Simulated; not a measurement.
# C2H6BFO: a relaxation

The task is a relaxation on C2H6BFO. The structure is shown as the input types it.

Program: an electronic-structure code. Level of theory: RKS BHLYP-D4/6-31G*. These are calculated values, not measurements.

**1. The system as given**

Bond lengths: B1–O2 1.410 Å, O2–C3 1.403 Å, C3–C4 1.622 Å, C3–F5 1.372 Å, B1–H6 1.226 Å, B1–H7 1.193 Å, C3–H8 1.070 Å, C4–H9 1.120 Å, C4–H10 1.089 Å, C4–H11 1.054 Å. Angles (14 of 16 angles, heavy atoms first): B1–O2–C3 106.9°, O2–C3–C4 106.3°, O2–C3–F5 111.1°, C4–C3–F5 107.3°, O2–B1–H6 122.1°, O2–B1–H7 121.8°, O2–C3–H8 113.2°, C4–C3–H8 105.9°, F5–C3–H8 112.5°, C3–C4–H9 104.8°, C3–C4–H10 108.2°, C3–C4–H11 106.8°, H6–B1–H7 115.6°, H9–C4–H10 108.2°.

Structure file:

```xyz
11

B    -1.4023    1.3445   -0.5227
O    -0.0640    0.9800   -0.2679
C    -0.0777   -0.3594    0.1495
C     1.4731   -0.8255    0.2368
F    -0.6123   -0.4804    1.4069
H    -2.1005    1.8931    0.3221
H    -1.8818    1.2574   -1.6115
H    -0.5417   -1.0162   -0.5571
H     1.4354   -1.8756    0.6241
H     1.9725   -0.2067    0.9803
H     1.8647   -0.7681   -0.7399
```

**2. The calculation**

input.yaml reads:

```yaml
crystal:
  periodic: [false, false, false]
  atoms:
    - { symbol: B, position_ang: [-1.4023, 1.3445, -0.5227] }
    - { symbol: O, position_ang: [-0.064, 0.98, -0.2679] }
    - { symbol: C, position_ang: [-0.0777, -0.3594, 0.1495] }
    - { symbol: C, position_ang: [1.4731, -0.8255, 0.2368] }
    - { symbol: F, position_ang: [-0.6123, -0.4804, 1.4069] }
    - { symbol: H, position_ang: [-2.1005, 1.8931, 0.3221] }
    - { symbol: H, position_ang: [-1.8818, 1.2574, -1.6115] }
    - { symbol: H, position_ang: [-0.5417, -1.0162, -0.5571] }
    - { symbol: H, position_ang: [1.4354, -1.8756, 0.6241] }
    - { symbol: H, position_ang: [1.9725, -0.2067, 0.9803] }
    - { symbol: H, position_ang: [1.8647, -0.7681, -0.7399] }
basis:
  gaussian: { orbitals: "6-31G*" }
hamiltonian:
  xc: bhlyp
  dispersion: d4
relax:
  f_tol: 0.015
  max_steps: 40
```

The run is started by

```console
$ dft run input.yaml --threads 1 --pin off --max-ram 2048MiB --backend cpu --events-out ev --progress --plain --runs-dir out
```

The program printed:

```text
Error: YAML parse error: error: line 18 column 7: hamiltonian.xc: unknown variant `bhlyp`, expected one of `lda`, `lda-pw`, `pw92`, `pbe`, `pbesol`, `rpbe`, `revpbe`, `blyp`, `pbe0`, `revpbe0`, `b3lyp`, `b3lyp5`, `hse06`, `wpbeh`, `hiss`, `lc_wpbe`, `cam_b3lyp`, `hf`, `r2scan`, `r2scanh`, `r2scan0`, `r2scan50`
  --> <input>:18:7
   |
16 |   gaussian: { orbitals: "6-31G*" }
17 | hamiltonian:
18 |   xc: bhlyp
   |       ^ hamiltonian.xc: unknown variant `bhlyp`, expected one of `lda`, `lda-pw`, `pw92`, `pbe`, `pbesol`, `rpbe`, `revpbe`, `blyp`, `pbe0`, `revpbe0`, `b3lyp`, `b3lyp5`, `hse06`, `wpbeh`, `hiss`, `lc_wpbe`, `cam_b3lyp`, `hf`, `r2scan`, `r2scanh`, `r2scan0`, `r2scan50`
19 |   dispersion: d4
20 | relax:
   |
```

Wall time 0.01 s (1 thread of Intel Xeon 6975P-C (Granite Rapids), shared host); peak memory 0.07 GiB.

**3. Reading the log**

Nothing was computed: the input was turned down at the start. It says: «line 18 column 7: hamiltonian.xc: unknown variant `bhlyp`, expected one of `lda`, `lda-pw`, `pw92`, `pbe`, `pbesol`, `rpbe`, `revpbe`, `blyp`, ...»

The functional or method isn't one that the program knows by that name.

What to do: name a functional from the program's list.

**4. Summary of results**

| quantity | value |
| --- | --- |
| ending | refused |
| cause | unknown functional or method |

What this shows: Nothing from this run should be quoted.
